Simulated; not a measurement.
**H4NCl: one candidate structure**

Aim: relax H4NCl from this start, scheelite type (I4_1/a, No. 88), and see where it ends.

Program: an electronic-structure code. Level of theory: DFT PBE, scalar-relativistic, plane waves, PAW. These are calculated values, not measurements.

1 further run of the same task is left out (set aside as unsound or not needed).

### 1 The starting structure

It takes space group I4_1/a (No. 88, tetragonal). Conventional cell: a = 4.731 Å, b = 4.731 Å, c = 10.263 Å, α = 90.00°, β = 90.00°, γ = 90.00°. Around H (site symmetry 1) lie 1 Cl at 1.61 Å. N (site symmetry -4) is surrounded by 8 H at 2.20 to 2.24 Å. Around Cl (site symmetry -4) lie 4 H at 1.61 Å.

Structure file:

```
CELL_PARAMETERS angstrom
-2.36550 2.36550 5.13161
2.36550 -2.36550 5.13161
2.36550 2.36550 -5.13161
ATOMIC_POSITIONS crystal
H 0.59420 0.48630 0.40930
H 0.23630 0.32700 0.39210
H 0.07700 0.18490 0.59070
H 0.93490 0.84420 0.60790
H 0.15580 0.76370 0.09070
H 0.51370 0.92300 0.10790
H 0.67300 0.06510 0.90930
H 0.81510 0.40580 0.89210
N 0.25000 0.75000 0.50000
N 0.50000 0.50000 0.00000
Cl 0.75000 0.25000 0.50000
Cl 0.00000 0.00000 0.00000
```

### 2 A first look at the start

input.yaml reads:

```yaml
crystal:
  lattice:
    - [-2.3655042252, 2.3655042252, 5.1316133068]
    - [2.3655042252, -2.3655042252, 5.1316133068]
    - [2.3655042252, 2.3655042252, -5.1316133068]
  atoms:
    - { symbol: H, position: [0.5942, 0.4863, 0.4093] }
    - { symbol: H, position: [0.2363, 0.327, 0.3921] }
    - { symbol: H, position: [0.077, 0.1849, 0.5907] }
    - { symbol: H, position: [0.9349, 0.8442, 0.6079] }
    - { symbol: H, position: [0.1558, 0.7637, 0.0907] }
    - { symbol: H, position: [0.5137, 0.923, 0.1079] }
    - { symbol: H, position: [0.673, 0.0651, 0.9093] }
    - { symbol: H, position: [0.8151, 0.4058, 0.8921] }
    - { symbol: "N", position: [0.25, 0.75, 0.5] }
    - { symbol: "N", position: [0.5, 0.5, 0.0] }
    - { symbol: Cl, position: [0.75, 0.25, 0.5] }
    - { symbol: Cl, position: [0.0, 0.0, 0.0] }
basis:
  ecutwfc: 420
kpoints:
  mp_grid: { grid: [6, 6, 6] }
hamiltonian:
  xc: pbe
scf:
  occupations: { method: gaussian, width: 0.1 }
  lower_state_search: "off"
output:
  forces: true
  stress: true
  eigenvalues: true
```

On the command line:

```
$ dft run input.yaml --threads 1 --pin off --max-ram 2560MiB --backend cpu --events-out ev --progress --plain --runs-dir out
```

The program printed:

```text
Warning: RAYON_NUM_THREADS=1 ignored (pool sized by the plan → 1); use --threads N
Engine: dft, aarch64-unknown-linux-gnu
Pseudopotentials: kind: paw
Pseudopotential: H, paw, valence charge 1, recommended cutoff 420 eV (normal), H.paw
Pseudopotential: N, paw, valence charge 5, recommended cutoff 420 eV (normal), N.paw
Pseudopotential: Cl, paw, valence charge 7, recommended cutoff 420 eV (normal), Cl.paw
Functional definition: PBE
  parameter kappa = 0.804
  parameter beta = 0.06672455060314922
  exchange = pbe_x(kappa = kappa, mu = beta*pi^2/3)
  correlation = pbe_c(beta = beta)
Crystal: 12 atoms, lattice volume = 114.858 Å³
Basis set: ecut = 420 eV, 2233 PW (Γ), exchange–correlation on 90×90×90 points (8 copies of the dense FFT grid, shifted against one another)
Bands: 28, of which v1, the nominal top of the filled ones, is band 16 counted from 1 (15 counted from 0)
Symmetry: 8 space group operations
Space group: I41/a (ITA 88), of the structure as read, at distance tolerance 4.9e-5 Å
k-points: 36 of 216
Non-local potential: H, projectors of the file, l = 0: 2, l = 1: 1
Non-local potential: N, projectors of the file, l = 0: 2, l = 1: 2, l = 2: 1
Non-local potential: Cl, projectors of the file, l = 0: 2, l = 1: 2, l = 2: 2
PAW form: soft (Blöchl's): semilocal exchange-correlation on the pseudo side does not see the compensation charge
PAW one-centre angular grid: H, 110 points (default); XC on 64 Gauss nodes
PAW one-centre angular grid: N, 110 points (default); XC on 64 Gauss nodes
PAW one-centre angular grid: Cl, 110 points (default); XC on 64 Gauss nodes
Initial density: superposition of atomic densities (neutral atoms: chi_scale 0, normalization atom), corrected by the library's trained network
Initial wavefunctions: pseudopotential atomic-orbital guess
Functional: x = pbe(κ = 0.804, μ = 0.2195149727645171), c = pbe(β = 0.06672455060314922)
SCF iter   1: F=—  HF=-3034.210194 eV  |F-HF|=—  |Δ(HF+E_count)|=         —  Δρ=1.07e-2  dr2=1.82e-1  ethr=1.77e-3  ⟨swp⟩=6.4  Hψ=5147  notcnv=0  defer=10
preconditioner: auto → Kerker (q_TF=auto, 2.205 Å⁻¹)  [metal: Δε(μ)=0.071 eV  Ē_g=11.406 eV  σ=0.100 eV  W_gap=0.37  n_scr=14 (ndim 8)  ℏωp=19.6 eV  f_vac=0.004  D(μ)=0.81/eV (n_scr^D=0)]
SCF iter   2: F=—  HF=-3034.203029 eV  |F-HF|=—  |Δ(HF+E_count)|=   7.16e-3  Δρ=5.72e-3  dr2=4.80e-2  ethr=5.70e-4  ⟨swp⟩=1.0  Hψ=1296  notcnv=0  defer=16
preconditioner: auto → none  [insulator: Δε(μ)=0.144 eV  Ē_g=11.389 eV  σ=0.100 eV  W_gap=0.55  n_scr=14 (ndim 8)  ℏωp=19.6 eV  f_vac=0.002  D(μ)=0.95/eV (n_scr^D=0)  ε∞_Penn≈4.0]
SCF iter   3: F=—  HF=-3034.200000 eV  |F-HF|=—  |Δ(HF+E_count)|=   3.03e-3  Δρ=1.18e-3  dr2=2.75e-3  ethr=1.50e-4  ⟨swp⟩=1.0  Hψ=870  notcnv=0
automatic band count: iteration 3 solves 26 bands in place of 28: the levels show a gap, and the empty bands left out lie too high to hold charge; the band table lists the bands solved (type scf.n_extra_bands for more)
SCF iter   4: F=—  HF=-3034.199839 eV  |F-HF|=—  |Δ(HF+E_count)|=   1.61e-4  Δρ=3.24e-4  dr2=1.90e-4  ethr=8.58e-6  ⟨swp⟩=1.0  Hψ=868  notcnv=0
SCF iter   5: F=—  HF=-3034.199851 eV  |F-HF|=—  |Δ(HF+E_count)|=   1.23e-5  Δρ=4.47e-5  dr2=2.00e-6  ethr=5.94e-7  ⟨swp⟩=2.0  Hψ=1244  notcnv=0
SCF iter   6: F=—  HF=-3034.199848 eV  |F-HF|=—  |Δ(HF+E_count)|=   2.97e-6  Δρ=2.25e-5  dr2=9.20e-7  ethr=6.24e-9  ⟨swp⟩=2.7  Hψ=1548  notcnv=0
SCF iter   7: F=-3034.199848 eV  HF=-3034.199848 eV  |F-HF|=2.23e-8  |Δ(HF+E_count)|=   7.40e-8  Δρ=3.52e-6  dr2=2.59e-8  ethr=3.13e-10  ⟨swp⟩=6.8  Hψ=3579  notcnv=0
SCF 1 converged in 7 iterations: F = -3034.199848 eV  dr2 = 2.59e-8
SCF converged after 7 iterations
Free energy (F): -3034.199848 eV
Harris-Foulkes:  -3034.199848 eV  (|F-HF|=2.23e-8)
Internal energy: -3034.194498 eV  (E = F + TS)
E sigma→0 (E₀):  -3034.197173 eV
Entropy (-TS):   -0.005351 eV (-0.446 meV/atom)
Fermi energy:    2.752217 eV
--- Per-component energies (eV) ---
  E_band       = -153.072691
  E_kinetic    = 641.586169
  E_local      = -1014.447257  (includes V_loc(G=0)·N_el)
  E_nonlocal   = 159.346933
  E_hartree    = 278.039006
  E_xc         = -387.943892
  E_vxc        = -465.815062  (∫ρ·V_xc dr)
  E_paw        = -1571.055446  (= ΣΔE_a)
  E_vpaw       = -29.817445  (= ΣTr[D̂ρ^β])
  E_aug_tail   = -0.005918  (compensation charges beyond the density's cutoff)
  E_ewald      = -1139.714092
  E_smearing   = -0.005351  (= −TS)
  E_closure    = -0.000000  (closes the sum)
  Σ components = -3034.199848   (vs F -3034.199848, Δ=0.00e0)
--- Forces (eV/Å), atoms counted from 1 ---
  atom   1  H      0.38992780    -1.47377329     0.50849258
  atom   2  H      1.47377329     0.38992780     0.50849258
  atom   3  H     -0.38992780     1.47377329     0.50849258
  atom   4  H     -1.47377329    -0.38992780     0.50849258
  atom   5  H     -0.38992780     1.47377329    -0.50849258
  atom   6  H     -1.47377329    -0.38992780    -0.50849258
  atom   7  H      0.38992780    -1.47377329    -0.50849258
  atom   8  H      1.47377329     0.38992780    -0.50849258
  atom   9  N      0.00000000     0.00000000     0.00000000
  atom  10  N      0.00000000    -0.00000000     0.00000000
  atom  11  Cl    -0.00000000     0.00000000     0.00000000
  atom  12  Cl    -0.00000000     0.00000000     0.00000000
  max |Σ_I F_I| component: 5.55e-16 eV/Å
--- Stress (GPa, compression-positive) ---
      -10.294958       0.000000       0.000000
       -0.000000     -10.294958      -0.000000
        0.000000       0.000000     -14.876141
  P = ⅓ Tr σ = -11.8220 GPa (-118.220 kbar)
--- Band table (eV; the first three rows and the last of 36) ---
  k-point 0: bands = ["-16.8125", "-16.1612", "-9.1469", "-8.5919", "-6.6142", "-5.8136", "-5.8136", "-5.7762", "-5.7762", "-4.7382", "0.8046", "1.5319", "1.5319", "2.0007", "2.1939", "2.1939", "2.4150", "3.4600", "4.2953", "5.2918", "5.2918", "5.4736", "5.4736", "6.1071", "8.0161", "8.6062"]
  k-point 1: bands = ["-16.7568", "-16.1984", "-9.2415", "-8.6517", "-6.5517", "-6.0104", "-5.7863", "-5.7561", "-5.5276", "-4.7091", "0.7683", "0.8257", "0.8650", "1.6120", "2.4039", "2.5952", "3.4661", "3.7987", "4.4440", "4.9586", "5.1219", "5.4472", "5.6228", "6.3338", "8.2819", "9.0875"]
  k-point 2: bands = ["-16.6179", "-16.3025", "-9.2563", "-8.7696", "-6.5333", "-6.3420", "-5.8756", "-5.6674", "-5.3189", "-4.7324", "0.5462", "0.9761", "0.9924", "1.5390", "2.4985", "2.6180", "3.5624", "3.7100", "4.4277", "4.7302", "4.8773", "5.8927", "6.1485", "6.2564", "9.1957", "9.9235"]
  k-point 35: bands = ["-16.4999", "-16.4999", "-9.0112", "-9.0112", "-6.4027", "-6.4027", "-5.4307", "-5.4307", "-5.0429", "-5.0429", "0.9074", "0.9074", "1.7424", "1.7424", "2.6533", "2.6533", "2.8409", "2.8409", "3.2930", "3.2930", "5.3415", "5.3415", "7.1656", "7.1656", "7.5061", "7.5061"]
```

It took 5.9 s on 1 thread of Arm Neoverse V1, shared host; peak memory 0.41 GiB.

From the probe: pressure -11.8 GPa, largest force 1.61 eV/Å, gap on this mesh none (metal). Stress or forces are large, so a loose relaxation on a coarse mesh comes first.

(Part 1 of 4 ends here.)
